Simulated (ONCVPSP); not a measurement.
# Ag: generating and testing an ONCV potential

Aim: build the potential from the settings below, then test how well it stands in for the atom: other configurations, scattering, ghost states and the plane-wave cutoff that it needs.

The numbers are computed with ONCVPSP 4.0.1 (PBE, non-relativistic, spin-unpolarised reference atom).

### 1 The atom and the settings

The settings as typed:

| Item | Value |
| --- | --- |
| element | silver (Ag, Z = 47) |
| type | optimised norm-conserving Vanderbilt (ONCV) |
| frozen core | [Ar] 3d10 |
| valence charge | 19 |
| reference configuration | 4s2 4p6 4d10 5s0.5 5p0.5 |
| partial waves | 4s+5s: rc 1.80 bohr, ncon 4, nbas 7, qcut 7.7 1/bohr, 2 projectors; 4p+5p: rc 2.05 bohr, ncon 4, nbas 7, qcut 6 1/bohr, 3 projectors, debl 0.8 Ha; 4d: rc 1.30 bohr, ncon 3, nbas 7, qcut 6.3 1/bohr, 2 projectors, debl 2.1 Ha |
| local potential | polynomial inside 1.05 bohr (lpopt 5, dvloc0 1 Ha) |
| core correction | polynomial model core, fcfact 0.35 |

The nodes and maxima of the atom's own shells, from an earlier all-electron run, set the scale for the radii.

All-electron outer shells of the reference configuration (PBE, non-relativistic, ld1.x):

| shell | level (eV) | outermost node (bohr) | outermost maximum (bohr) |
| --- | --- | --- | --- |
| 3p | -547.30 | 0.15 | 0.33 |
| 3d | -364.36 | – | 0.28 |
| 4s | -88.75 | 0.45 | 0.85 |
| 4p | -57.71 | 0.45 | 0.89 |
| 4d | -8.90 | 0.43 | 1.03 |
| 5s | -4.66 | 1.15 | 2.59 |
| 5p | -1.26 | 1.27 | 3.81 |

### 2 Generation

Input file Ag.dat:

```
# ATOM AND REFERENCE CONFIGURATION
# atsym  z   nc   nv     iexc    psfile
  Ag 47.00    6    5        4      upf
#
#   n    l    f
    1    0    2.00
    2    0    2.00
    2    1    6.00
    3    0    2.00
    3    1    6.00
    3    2   10.00
    4    0    2.00
    4    1    6.00
    4    2   10.00
    5    0    0.50
    5    1    0.50
#
# PSEUDOPOTENTIAL AND OPTIMIZATION
# lmax
    2
#
#   l,   rc,      ep,       ncon, nbas, qcut
    0    1.80    0.00    4    7    7.70
    1    2.05    0.00    4    7    6.00
    2    1.30    0.00    3    7    6.30
#
# LOCAL POTENTIAL
# lloc, lpopt,  rc(5),   dvloc0
    4    5    1.05    1.00
#
# VANDERBILT-KLEINMAN-BYLANDER PROJECTORs
# l, nproj, debl
    0    2    2.00
    1    3    0.80
    2    2    2.10
#
# MODEL CORE CHARGE
# icmod, fcfact, rcfact
    1    0.35    0.00
#
# LOG DERIVATIVE ANALYSIS
# epsh1, epsh2, depsh
   -5.00    5.00    0.04
#
# OUTPUT GRID
# rlmax, drl
    6.00    0.01
#
# TEST CONFIGURATIONS
# ncnf
    4
# nvcnf
#   n    l    f
    5
    4    0    2.00
    4    1    6.00
    4    2   10.00
    5    0    1.00
    5    1    0.00
#
    5
    4    0    2.00
    4    1    6.00
    4    2   10.00
    5    0    0.00
    5    1    0.00
#
    5
    4    0    2.00
    4    1    6.00
    4    2    9.00
    5    0    0.00
    5    1    0.00
#
    5
    4    0    2.00
    4    1    6.00
    4    2    9.00
    5    0    2.00
    5    1    0.00
#
```

Command:

```
$ oncvpspnr.x < Ag.dat > Ag.out
```

The output, Ag.out (without the consistency checks and plot data):

```text
ONCVPSP  (Optimized Norm-Conservinng Vanderbilt PSeudopotential)
scalar-relativistic version 4.0.1

#   n    l    f        energy (Ha)
    1    0    2.00    -9.0143753E+02
    2    0    2.00    -1.3001361E+02
    2    1    6.00    -1.2098620E+02
    3    0    2.00    -2.3750523E+01
    3    1    6.00    -2.0112772E+01
    3    2   10.00    -1.3389764E+01
    4    0    2.00    -3.2615536E+00
    4    1    6.00    -2.1206785E+00
    4    2   10.00    -3.2727921E-01
    5    0    0.50    -1.7114881E-01
    5    1    0.50    -4.6269276E-02

Reference configufation results
  iterations    32
  all-electron total energy (Ha)   -5.19951159D+03

Begin loop to  construct optimized pseudo wave functions
and semi-local pseudopoentials for all angular momenta

Calculating optimized projector #   1

 for l=   0

    Fraction of norm inside rc  0.985095
    Optimizing pswf for qcut=   7.70 a_B^-1,  ecut=  29.66 Ha
    Residual kinetic energy error=  1.73D-07 Ha

    Energy error per electron        Cutoff
         Ha          eV             Ha
         0.01000     0.27211        7.00
         0.00100     0.02721       16.77
         0.00010     0.00272       21.35
         0.00001     0.00027       24.51

Calculating optimized projector #   2

 for l=   0

    Fraction of norm inside rc  0.085923
    Optimizing pswf for qcut=   7.70 a_B^-1,  ecut=  29.66 Ha
    Residual kinetic energy error=  5.66D-07 Ha

    Energy error per electron        Cutoff
         Ha          eV             Ha
         0.01000     0.27211        5.24
         0.00100     0.02721       15.93
         0.00010     0.00272       21.63
         0.00001     0.00027       25.42

   Wellstate for l =  1  n =  6
     eigenvalue =   0.7537
     asymptotic potential =   1.2537
     half-point radius =  5.0838

Calculating optimized projector #   1

 for l=   1

    Fraction of norm inside rc  0.987067
    Optimizing pswf for qcut=   6.00 a_B^-1,  ecut=  18.00 Ha
    Residual kinetic energy error=  5.70D-05 Ha

    Energy error per electron        Cutoff
         Ha          eV             Ha
         0.01000     0.27211       12.50
         0.00100     0.02721       15.22
         0.00010     0.00272       17.44
         0.00001     0.00027       33.27

Calculating optimized projector #   2

 for l=   1

    Fraction of norm inside rc  0.034962
    Optimizing pswf for qcut=   6.00 a_B^-1,  ecut=  18.00 Ha
    Residual kinetic energy error=  8.23D-06 Ha

    Energy error per electron        Cutoff
         Ha          eV             Ha
         0.01000     0.27211        7.87
         0.00100     0.02721       11.98
         0.00010     0.00272       15.25
         0.00001     0.00027       17.78

Calculating optimized projector #   3

 for l=   1

    Fraction of norm inside rc  0.134218
    Optimizing pswf for qcut=   6.00 a_B^-1,  ecut=  18.00 Ha
    Residual kinetic energy error=  4.89D-05 Ha

    Energy error per electron        Cutoff
         Ha          eV             Ha
         0.01000     0.27211       10.86
         0.00100     0.02721       14.40
         0.00010     0.00272       17.17
         0.00001     0.00027       21.77

   Wellstate for l =  2  n =  6
     eigenvalue =   1.7727
     asymptotic potential =   2.2727
     half-point radius =  4.0361

Calculating optimized projector #   1

 for l=   2

    Fraction of norm inside rc  0.532502
    Optimizing pswf for qcut=   6.31 a_B^-1,  ecut=  19.93 Ha
    Residual kinetic energy error=  1.94D-02 Ha

    Energy error per electron        Cutoff
         Ha          eV             Ha
         0.01000     0.27211       22.73
         0.00100     0.02721      101.13
         0.00010     0.00272      158.18

Calculating optimized projector #   2

 for l=   2

    Fraction of norm inside rc  0.065469
    Optimizing pswf for qcut=   6.31 a_B^-1,  ecut=  19.93 Ha
    Residual kinetic energy error=  9.62D-03 Ha

    Energy error per electron        Cutoff
         Ha          eV             Ha
         0.01000     0.27211       19.78
         0.00100     0.02721       27.88
         0.00010     0.00272       92.03
         0.00001     0.00027      193.94

Construct Vanderbilt / Kleinmman-Bylander projectors

B matrix Hermiticity error, ll=   0
   1   2    4.0797E-09

  Orthonormal projector coefficients  1.2326E+01  2.0940E+00

B matrix Hermiticity error, ll=   1
   1   2   -2.8813E-09
   1   3    4.6665E-10
   2   3   -1.6526E-09

  Orthonormal projector coefficients -7.9517E+01  5.2170E+00 -1.1115E+00

B matrix Hermiticity error, ll=   2
   1   2   -1.4683E-07

  Orthonormal projector coefficients -1.0182E+01  7.4755E+00

Model core correction analysis
  based on d2Exc/dn_idn_j

d2excae - all-electron derivatives

   -3.231158D-02   -2.956179D-02   -1.932087D-02   -1.383503D-03
   -4.476265D-04
   -2.956447D-02   -2.781282D-02   -1.949923D-02   -1.476366D-03
   -4.229843D-04
   -1.936135D-02   -1.956388D-02   -1.735877D-02   -2.257792D-03
   -4.491869D-04
   -1.479789D-03   -1.660760D-03   -2.733480D-03   -1.421520D-03
   -2.653184D-04
   -4.768558D-04   -4.804554D-04   -6.172904D-04   -3.221007D-04
   -6.404292D-05

d2excps - pseudofunction derivatives with no core correction

   -4.767306D-02   -3.193165D-02   -1.891915D-02   -2.471838D-03
   -5.926083D-04
   -3.193592D-02   -2.969970D-02   -2.083769D-02   -1.637340D-03
   -4.828940D-04
   -1.895945D-02   -2.090226D-02   -1.842499D-02   -2.222491D-03
   -4.738914D-04
   -2.569151D-03   -1.821608D-03   -2.697802D-03   -1.475149D-03
   -2.692592D-04
   -6.218786D-04   -5.403256D-04   -6.418508D-04   -3.259999D-04
   -6.553635D-05

rms 2nd derivative error    3.214322E-03

Polynomial model core charge

d2excps - pseudofunction derivatives with core correction

   -2.777128D-02   -2.587221D-02   -1.753067D-02   -1.232941D-03
   -4.180091D-04
   -2.587474D-02   -2.684098D-02   -2.012477D-02   -1.262325D-03
   -3.997171D-04
   -1.757094D-02   -2.018929D-02   -1.833121D-02   -2.128780D-03
   -4.496682D-04
   -1.329145D-03   -1.446573D-03   -2.604083D-03   -1.398555D-03
   -2.587365D-04
   -4.472122D-04   -4.571435D-04   -6.176250D-04   -3.154764D-04
   -6.324385D-05

rms 2nd derivative error    1.511268E-03

Pseudoatom total energy -145.596866

Diagnostic tests using Vanderbilt-Kleinman-Bylander pseudopotentials
  1 or more projectors used as specified by nproj input data

   l    rcore       rmatch      e in        delta e   norm test  slope test

   0   1.8055409   1.8603611  -3.2615536   0.0000001   1.0000002   1.0000002
   0   1.8055409   1.8603611  -0.1711488   0.0000000   1.0000000   1.0000000

   1   2.0595053   2.1220363  -2.1206785  -0.0000001   0.9999996   0.9999996
   1   2.0595053   2.1220363  -0.0462693   0.0000000   1.0000000   1.0000000
   1   2.0595053   2.1220363   0.7537307  -0.0000000   1.0000000   1.0000000

   2   1.3071228   1.3468098  -0.3272792  -0.0002557   0.9999273   0.9993201
   2   1.3071228   1.3468098   1.7727208  -0.0001013   0.9998840   0.9998840

 Testing for bound ghosts
   n   l    E NL Schr. Eq   E Basis Diag.   E Cutoff

   1   0       -3.261554       -3.261552     58.74
   2   0       -0.171149       -0.132316     58.74

       1                      -65.582007     72.08  WARNING - GHOST(-)
   2   1       -2.120679       -2.120677     72.08
   3   1       -0.046269        0.018939     72.08

   3   2       -0.327535       -0.317725    150.83

 Testing for highly-localized positive-energy ghosts
       l    <radius>/rc     E Basis Diag.   E Cutoff

Test configuration 0

   n   l     f        eae           eps        diff
   1   0  2.0000 -901.43753448
   2   0  2.0000 -130.01360925
   2   1  6.0000 -120.98619592
   3   0  2.0000  -23.75052311
   3   1  6.0000  -20.11277219
   3   2 10.0000  -13.38976434
   4   0  2.0000   -3.26155364   -3.26155358    6.14D-08
   4   1  6.0000   -2.12067848   -2.12067856   -7.44D-08
   4   2 10.0000   -0.32727921   -0.32753491   -2.56D-04
   5   0  0.5000   -0.17114881   -0.17114881    0.00D+00
   5   1  0.5000   -0.04626928   -0.04626928    0.00D+00

    Total energies and differences
      AE_ref= -5.19951159D+03  AE_tst= -5.19951159D+03  dif=  0.00D+00
      PS_ref= -1.45596866D+02  PS_tst= -1.45596866D+02  dif=  1.99D-13
      PSP excitation error= -1.99D-13

Test configuration 1

   n   l     f        eae           eps        diff
   1   0  2.0000 -901.40104841
   2   0  2.0000 -129.97805350
   2   1  6.0000 -120.95060573
   3   0  2.0000  -23.71452015
   3   1  6.0000  -20.07677928
   3   2 10.0000  -13.35386547
   4   0  2.0000   -3.22443999   -3.22400533    4.35D-04
   4   1  6.0000   -2.08335755   -2.08315457    2.03D-04
   4   2 10.0000   -0.29066573   -0.29093836   -2.73D-04
   5   0  1.0000   -0.14670176   -0.14668223    1.95D-05

    Total energies and differences
      AE_ref= -5.19951159D+03  AE_tst= -5.19957231D+03  dif= -6.07D-02
      PS_ref= -1.45596866D+02  PS_tst= -1.45657575D+02  dif= -6.07D-02
      PSP excitation error= -5.46D-06

Test configuration 2

   n   l     f        eae           eps        diff
   1   0  2.0000 -901.69353316
   2   0  2.0000 -130.26710281
   2   1  6.0000 -121.23985378
   3   0  2.0000  -24.00484434
   3   1  6.0000  -20.36707899
   3   2 10.0000  -13.64384623
   4   0  2.0000   -3.51840333   -3.51914325   -7.40D-04
   4   1  6.0000   -2.37809183   -2.37853135   -4.40D-04
   4   2 10.0000   -0.58331009   -0.58358854   -2.78D-04

    Total energies and differences
      AE_ref= -5.19951159D+03  AE_tst= -5.19930834D+03  dif=  2.03D-01
      PS_ref= -1.45596866D+02  PS_tst= -1.45393596D+02  dif=  2.03D-01
      PSP excitation error= -1.20D-05

Test configuration 3

psatom: WARNING lschvkbb convergence error n,l,iter=   3   1   4
ea(ii),et,emin,emax -5.034898E-02 -5.538388E-02 -5.538388E-02 -5.538388E-02
run_config: WARNING for fully non-local PS atom, stg. 1
 WARNING no output for configuration 4

Test configuration 4

   n   l     f        eae           eps        diff
   1   0  2.0000 -901.57410080
   2   0  2.0000 -130.15932247
   2   1  6.0000 -121.13131949
   3   0  2.0000  -23.89284930
   3   1  6.0000  -20.25516797
   3   2 10.0000  -13.53303988
   4   0  2.0000   -3.38885845   -3.38651012    2.35D-03
   4   1  6.0000   -2.24256316   -2.24088683    1.68D-03
   4   2  9.0000   -0.42396923   -0.42441955   -4.50D-04
   5   0  2.0000   -0.19097698   -0.19091336    6.36D-05

    Total energies and differences
      AE_ref= -5.19951159D+03  AE_tst= -5.19938467D+03  dif=  1.27D-01
      PS_ref= -1.45596866D+02  PS_tst= -1.45469527D+02  dif=  1.27D-01
      PSP excitation error= -4.16D-04
```

The banner says scalar-relativistic, but this is the non-relativistic program.

It took 5.1 s on 1 thread, shared host.

All-electron and pseudo partial waves u(r) = r·R(r), from the program's wave files:

| r (bohr) | 4d AE | 4d PS | 4s AE | 4s PS |
| --- | --- | --- | --- | --- |
| 0.103 | -0.2255 | 0.0038 | 0.4266 | 0.2039 |
| 0.205 | -0.4500 | 0.0299 | -0.3566 | 0.3996 |
| 0.308 | -0.3467 | 0.0985 | -0.6553 | 0.5841 |
| 0.410 | -0.0631 | 0.2153 | -0.2514 | 0.7464 |
| 0.513 | 0.2507 | 0.3701 | 0.3428 | 0.8818 |
| 0.615 | 0.5127 | 0.5372 | 0.8168 | 0.9805 |
| 0.718 | 0.7046 | 0.6991 | 1.0984 | 1.0391 |
| 0.820 | 0.8240 | 0.8353 | 1.2016 | 1.0544 |
| 0.923 | 0.8861 | 0.9262 | 1.1813 | 1.0288 |
| 1.025 | 0.9043 | 0.9511 | 1.0881 | 0.9683 |
| 1.128 | 0.8927 | 0.9181 | 0.9588 | 0.8805 |
| 1.230 | 0.8621 | 0.8657 | 0.8212 | 0.7773 |
| 1.332 | 0.8202 | 0.8203 | 0.6887 | 0.6678 |
| 1.435 | 0.7718 | 0.7718 | 0.5675 | 0.5597 |
| 1.538 | 0.7207 | 0.7208 | 0.4621 | 0.4600 |
| 1.640 | 0.6700 | 0.6700 | 0.3737 | 0.3734 |
| 1.743 | 0.6201 | 0.6201 | 0.2994 | 0.2994 |
| 1.845 | 0.5728 | 0.5727 | 0.2390 | 0.2390 |
| 1.948 | 0.5276 | 0.5276 | 0.1896 | 0.1896 |
| 2.050 | 0.4857 | 0.4857 | 0.1501 | 0.1501 |
| 2.153 | 0.4464 | 0.4463 | 0.1183 | 0.1183 |
| 2.255 | 0.4103 | 0.4102 | 0.0931 | 0.0931 |
| 2.358 | 0.3766 | 0.3765 | 0.0730 | 0.0730 |
| 2.460 | 0.3459 | 0.3458 | 0.0573 | 0.0573 |
| 2.562 | 0.3176 | 0.3175 | 0.0449 | 0.0449 |
| 2.665 | 0.2913 | 0.2912 | 0.0350 | 0.0350 |

Densities times 4π (e/bohr³); a dash where the program caps the true core:

| r (bohr) | pseudo valence | true core | model core |
| --- | --- | --- | --- |
| 0.103 | 8.691 | – | 293.3 |
| 0.308 | 13.6 | – | 218 |
| 0.513 | 21.11 | 83.48 | 69.6 |
| 0.718 | 24.54 | 7.255 | 7.255 |
| 0.923 | 20.81 | 0.5717 | 0.5717 |
| 1.128 | 12.56 | 0.04506 | 0.04506 |
| 1.332 | 6.461 | 0.003736 | 0.003736 |
| 1.538 | 3.24 | 0.0003178 | 0.0003178 |
| 1.743 | 1.674 | 2.855e-05 | 2.855e-05 |
| 1.948 | 0.9136 | 2.692e-06 | 2.692e-06 |
| 2.153 | 0.5255 | 2.579e-07 | 2.579e-07 |
| 2.358 | 0.3167 | 0 | 0 |
| 2.562 | 0.1995 | 0 | 0 |

### 3 Transferability, from the output's test configurations

1 test gave no usable energy difference (4s2 4p6 4d9 5s0 5p0).

Excitation and ionisation energies from 4s2 4p6 4d10 5s0.5 5p0.5, with the error of the potential.

```tsv
valence configuration	charge	ΔE all-electron (eV)	error AE − PS (meV)
4s2 4p6 4d10 5s1 5p0	0	-1.652	-0.1
4s2 4p6 4d10 5s0 5p0	+1	5.531	-0.3
4s2 4p6 4d9 5s2 5p0	0	3.454	-11
```

### 4 Does it scatter like the atom?

Taken from the files of the generation run. The phase is arctan(r·R′/R) of the radial function R, unwrapped, with energies in Ha. A pole is an energy at which the radial function vanishes at the test radius. The pseudo phase is shifted by a multiple of π to meet the all-electron one at the reference energy. Levels narrower than the energy grid can be missing from the poles. The last column is the largest difference on the grid between −0.5 and +0.5 Ha.

```tsv
channel	radius (bohr)	reference (Ha)	poles AE	poles PS	window around the reference with phases within 0.05 rad (Ha)	largest difference near zero (rad)
s	1.83	-0.17	-3.12, 4.31	-3.12, 4.03	below 4.7	0.000
p	2.08	-0.05	-2.03, 3.33	-2.03, 3.33	the whole range	0.000
d	1.32	-0.33	2.07	2.07	the whole range	0.000
```

Phases (rad) along the scan:

| E (Ha) | s AE | s PS | d AE | d PS |
| --- | --- | --- | --- | --- |
| -4.96 | 1.304 | 1.304 | 1.205 | 1.205 |
| -4.48 | 1.262 | 1.262 | 1.170 | 1.170 |
| -4.00 | 1.169 | 1.169 | 1.124 | 1.124 |
| -3.52 | 0.403 | 0.402 | 1.062 | 1.062 |
| -3.04 | -1.626 | -1.626 | 0.972 | 0.972 |
| -2.56 | -1.779 | -1.779 | 0.834 | 0.834 |
| -2.08 | -1.860 | -1.860 | 0.602 | 0.602 |
| -1.60 | -1.942 | -1.942 | 0.200 | 0.200 |
| -1.12 | -2.055 | -2.055 | -0.363 | -0.364 |
| -0.64 | -2.245 | -2.245 | -0.838 | -0.839 |
| -0.16 | -2.625 | -2.625 | -1.124 | -1.124 |
| 0.32 | -3.326 | -3.326 | -1.292 | -1.292 |
| 0.80 | -3.954 | -3.956 | -1.401 | -1.401 |
| 1.28 | -4.269 | -4.271 | -1.478 | -1.478 |
| 1.76 | -4.429 | -4.432 | -1.538 | -1.538 |
| 2.24 | -4.524 | -4.527 | -1.587 | -1.587 |
| 2.72 | -4.587 | -4.592 | -1.632 | -1.632 |
| 3.20 | -4.634 | -4.642 | -1.674 | -1.674 |
| 3.68 | -4.671 | -4.683 | -1.718 | -1.718 |
| 4.16 | -4.703 | -4.724 | -1.766 | -1.765 |
| 4.64 | -4.732 | -4.776 | -1.822 | -1.819 |

### 5 Plane-wave cutoff and ghosts

From the same output: the cutoffs (Ha) at which the residual kinetic energy of the hardest occupied pseudo-wave falls to 1 and 0.1 mHa per electron are 101 Ha and 158 Ha.

The program's own ghost test: GHOST(-) flagged for p at -1784.6 eV; no localised positive-energy state flagged.

Cutoff (Ha) at which the first wave of each channel reaches a given error (Ha per electron):

| error | s | p | d |
| --- | --- | --- | --- |
| 1.0e-02 | 7.0 | 12.5 | 22.7 |
| 3.2e-03 | 13.5 | 13.8 | 57.6 |
| 1.0e-03 | 16.8 | 15.2 | 101.1 |
| 3.2e-04 | 19.1 | 16.3 | 117.0 |
| 1.0e-04 | 21.4 | 17.4 | 158.2 |

### 6 Results

```
                                                quantity                                               value
  cutoffs for 1 and 0.1 mHa per electron, occupied waves                                   101 Ha and 158 Ha
                                            bound ghosts                                    p at -1784.58 eV
                                          GHOST(+) flags                                  none at low energy
                            largest test error (AE − PS)  -11 meV, for 4s2 4p6 4d9 5s2 5p0 (1 test unsolved)
largest phase difference near zero energy, channels read                                           0.000 rad
 rms error of d²Exc/dn², without and with the model core                                   3.21 and 1.51 mHa
```

In words: A bound ghost (p) makes it unfit for use: electrons can fall into a state that the atom doesn't have. By total energies transferability is good where solved: the largest error is 11 meV on 3.5 eV, for 4s2 4p6 4d9 5s2 5p0. Atomic tests can pass in spite of a ghost, since they solve only for the levels asked. Of the tests 1 gave no usable energy difference, which is a warning in itself. The potential is very hard: the looser tolerance needs 101 Ha. At the looser tolerance the 4d wave is the slowest; 4s needs 17 Ha. Near zero energy the phases of the channels with partial waves agree within 0.001 rad. These are tests on the free atom; a crystal test is still owed.
